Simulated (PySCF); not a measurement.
# [C3H4BF2]− (SMILES [BH3-]C#CC(F)F) at HF/ma-def2-SVP

Aim: the vertical singlet–triplet gap of [C3H4BF2]− at HF/ma-def2-SVP, from 2 runs. 

The calculation is run with PySCF 2.14.0.

## Step 1: The system as given

[C3H4BF2]− has 10 atoms, charge -1, and is taken as a singlet. SMILES: `[BH3-]C#CC(F)F`. The shape is that of a GFN2-xTB optimisation.

Bond lengths: B1–C2 1.569 Å, C2–C3 1.211 Å, C3–C4 1.436 Å, C4–F5 1.388 Å, C4–F6 1.387 Å, B1–H7 1.218 Å, B1–H8 1.220 Å, B1–H9 1.217 Å, C4–H10 1.109 Å. Some angles: B1–C2–C3 177.9°, C2–C3–C4 178.9°, C3–C4–F5 113.9°, C3–C4–F6 113.9°, F5–C4–F6 103.3°, C2–B1–H7 108.2°, C2–B1–H8 108.2°, C2–B1–H9 109.2°, C3–C4–H10 113.6°, F5–C4–H10 105.5°.

## Step 2: A single-point energy at HF/ma-def2-SVP

Input file input.xyz:

```xyz
10
C3H4BF2
B     -1.099820    -1.514040     1.083550
C     -0.322580    -0.404170     0.292920
C      0.315950     0.438400    -0.298540
C      1.090560     1.418090    -1.008000
F      0.776970     2.729020    -0.678670
F      0.916670     1.383640    -2.383400
H     -1.264620    -2.466410     0.341640
H     -0.424220    -1.839480     2.045740
H     -2.172010    -1.068550     1.447880
H      2.183110     1.323500    -0.843120
```

Input file input.py:

```python
from pyscf import gto

molecule = gto.M(
    atom='input.xyz',
    max_memory=1860,
    basis='ma-def2-svp',
    verbose=3,
    charge=-1,
)

calc0 = molecule.RHF()
calc0.conv_tol = 1e-10
calc0.kernel()
if not calc0.converged:
    calc0 = calc0.newton().run(calc0.mo_coeff, calc0.mo_occ)

e_final = calc0.e_tot
print('Final energy', e_final)
```

Started as:

```bash
$ OMP_NUM_THREADS=1 python input.py
```

Log:

```text
converged SCF energy = -339.184270804575
Final energy -339.18427080457514
```

Run time: 3.3 s. Hardware: 1 thread of Arm Neoverse V2, shared host; peak memory 0.29 GiB.

## Step 3: The triplet, same level

Input file run.py:

```python
from pyscf import gto, scf

mol = gto.M(
    atom='''
B   -1.099820  -1.514040   1.083550
C   -0.322580  -0.404170   0.292920
C    0.315950   0.438400  -0.298540
C    1.090560   1.418090  -1.008000
F    0.776970   2.729020  -0.678670
F    0.916670   1.383640  -2.383400
H   -1.264620  -2.466410   0.341640
H   -0.424220  -1.839480   2.045740
H   -2.172010  -1.068550   1.447880
H    2.183110   1.323500  -0.843120
''',
    spin=2,
    verbose=4,
    max_memory=1860,
    basis='ma-def2-svp',
    charge=-1,
)

mf = scf.UHF(mol)
mf.conv_tol = 1e-10
mf.kernel()
if not mf.converged:
    mf = mf.newton().run(mf.mo_coeff, mf.mo_occ)

energy = mf.e_tot
print('E(%s) = %.9f' % ('HF', energy))
```

Started as:

```bash
$ OMP_NUM_THREADS=1 python run.py
```

Log:

```text
PySCF version 2.14.0

[INPUT] num. atoms = 10
[INPUT] num. electrons = 46
[INPUT] charge = -1
[INPUT] spin (= nelec alpha-beta = 2S) = 2
[INPUT] symmetry False subgroup None
[INPUT] Mole.unit = angstrom
[INPUT] Symbol           X                Y                Z      unit          X                Y                Z       unit  Magmom
[INPUT]  1 B     -1.099820000000  -1.514040000000   1.083550000000 AA   -2.078358586319  -2.861120941636   2.047612742272 Bohr   0.0
[INPUT]  2 C     -0.322580000000  -0.404170000000   0.292920000000 AA   -0.609587853262  -0.763770607765   0.553538576408 Bohr   0.0
[INPUT]  3 C      0.315950000000   0.438400000000  -0.298540000000 AA    0.597058969056   0.828455933009  -0.564158837228 Bohr   0.0
[INPUT]  4 C      1.090560000000   1.418090000000  -1.008000000000 AA    2.060859722406   2.679801719984  -1.904843933562 Bohr   0.0
[INPUT]  5 F      0.776970000000   2.729020000000  -0.678670000000 AA    1.468260507003   5.157100388461  -1.282500428959 Bohr   0.0
[INPUT]  6 F      0.916670000000   1.383640000000  -2.383400000000 AA    1.732255246605   2.614700654993  -4.503973245288 Bohr   0.0
[INPUT]  7 H     -1.264620000000  -2.466410000000   0.341640000000 AA   -2.389785451647  -4.660839410889   0.645606033196 Bohr   0.0
[INPUT]  8 H     -0.424220000000  -1.839480000000   2.045740000000 AA   -0.801659616563  -3.476113411615   3.865888322068 Bohr   0.0
[INPUT]  9 H     -2.172010000000  -1.068550000000   1.447880000000 AA   -4.104504039817  -2.019266850404   2.736096661235 Bohr   0.0
[INPUT] 10 H      2.183110000000   1.323500000000  -0.843120000000 AA    4.125479999799   2.501052525862  -1.593265890143 Bohr   0.0

nuclear repulsion = 199.520069353955
number of shells = 56
number of NR pGTOs = 184
number of NR cGTOs = 116
basis = ma-def2-svp
ecp = {}

[... 20 lines left out ...]
WARN: HOMO 0.0369987130266098 >= LUMO -0.271786718813955
[... 5 lines left out ...]
WARN: HOMO 0.0276318121544827 >= LUMO -0.0730754890254302
[... 5 lines left out ...]
WARN: HOMO 0.0371422703416568 >= LUMO -0.00191164598578908
[... 5 lines left out ...]
WARN: HOMO 0.0344172859507061 >= LUMO 0.0173348850284594
[... 5 lines left out ...]
WARN: HOMO 0.0329346502818559 >= LUMO 0.021540038602069
[... 5 lines left out ...]
WARN: HOMO 0.0320575781524655 >= LUMO 0.026454664738023
[... 5 lines left out ...]
WARN: HOMO 0.0311133751596842 >= LUMO 0.0295091087050743
[... 122 lines left out ...]
converged SCF energy = -338.998615465753  <S^2> = 2.0100929  2S+1 = 3.0067211
E(HF) = -338.998615466
```

Run time: 9.6 s. Hardware: 1 thread of Arm Neoverse V2, shared host; peak memory 0.28 GiB.

## Step 4: What came out

Level: HF/ma-def2-SVP.

```
                                                      quantity          value
                                         singlet: total energy  -339.18427 Eh
                                          singlet: HOMO energy       -5.42 eV
                                          singlet: LUMO energy        4.31 eV
singlet: HOMO–LUMO gap (to an unbound level, set by the basis)        9.73 eV
                                         triplet: total energy  -338.99862 Eh
                   triplet: HOMO energy (highest over α and β)        0.75 eV
                    triplet: LUMO energy (lowest over α and β)        1.17 eV
                                                 triplet: ⟨S²⟩          2.010
              vertical energy of the triplet above the singlet       5.052 eV
```

In words: At this shape the triplet lies 5.05 eV (117 kcal/mol) above the singlet. For an anion a state so high probably lies above electron detachment. The HOMO (triplet) lies at positive energy, 0.75 eV: the electron is unbound at this level or held by a compact basis; values depend on the basis.
